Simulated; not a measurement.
# KDyBr3: the cost of one run

Computed with an electronic-structure code (DFT PBE, scalar-relativistic, plane waves, PAW; 4f electrons in the core of a trivalent norm-conserving potential, unless a step's input says otherwise).

## (1) The structure to begin with

It takes space group Pm-3m (No. 221, cubic). The conventional cell has a = 5.380 Å, b = 5.380 Å, c = 5.380 Å, α = 90.00°, β = 90.00°, γ = 90.00°. Around K (site symmetry m-3m) lie 12 Br at 3.80 Å. Dy (site symmetry m-3m) has 6 Br at 2.69 Å as nearest neighbours. Br (site symmetry 4/mmm) has 2 Dy at 2.69 Å and 4 K at 3.80 Å as nearest neighbours.

Coordinates:

```
K Dy Br
1.0
     5.37988    0.00000    0.00000
     0.00000    5.37988    0.00000
     0.00000    0.00000    5.37988
K Dy Br
1 1 3
Direct
  0.50000 0.50000 0.50000
  0.00000 0.00000 0.00000
  0.00000 0.50000 0.00000
  0.00000 0.00000 0.50000
  0.50000 0.00000 0.00000
```

Recipe of the guess: species swapped into a database cell of BaCeO3 (Pm-3m, No. 221), with K on the Ba sites, Dy on the Ce sites and Br on the O sites. Lengths come from tabulated atomic sizes and are only a guess.

## (2) The guess as it stands, on a coarse mesh

Input file input.yaml:

```yaml
crystal:
  lattice:
    - [5.37988161, 0.0, 0.0]
    - [0.0, 5.37988161, 0.0]
    - [0.0, 0.0, 5.37988161]
  atoms:
    - { symbol: K, position: [0.5, 0.5, 0.5] }
    - { symbol: Dy, position: [0.0, 0.0, 0.0] }
    - { symbol: Br, position: [0.0, 0.5, 0.0] }
    - { symbol: Br, position: [0.0, 0.0, 0.5] }
    - { symbol: Br, position: [0.5, 0.0, 0.0] }
basis:
  ecutwfc: 630
kpoints:
  mp_grid: { grid: [4, 4, 4] }
hamiltonian:
  xc: pbe
  pseudopotentials:
    kind: paw
    paw: { Dy: "pseudopotentials/pbe/nc/lanthanide_3plus/Dy.nc.paw" }
scf:
  occupations: { method: gaussian, width: 0.1 }
  lower_state_search: "off"
output:
  forces: true
  stress: true
  eigenvalues: true
```

Run with:

```bash
dft run input.yaml --threads 1 --pin off --max-ram 2560MiB --backend cpu --events-out ev --progress --plain --runs-dir out
```

What time and memory should one allow on 1 thread of Arm Neoverse V1, shared host?

About 7 s, with a peak of 0.4 GiB.
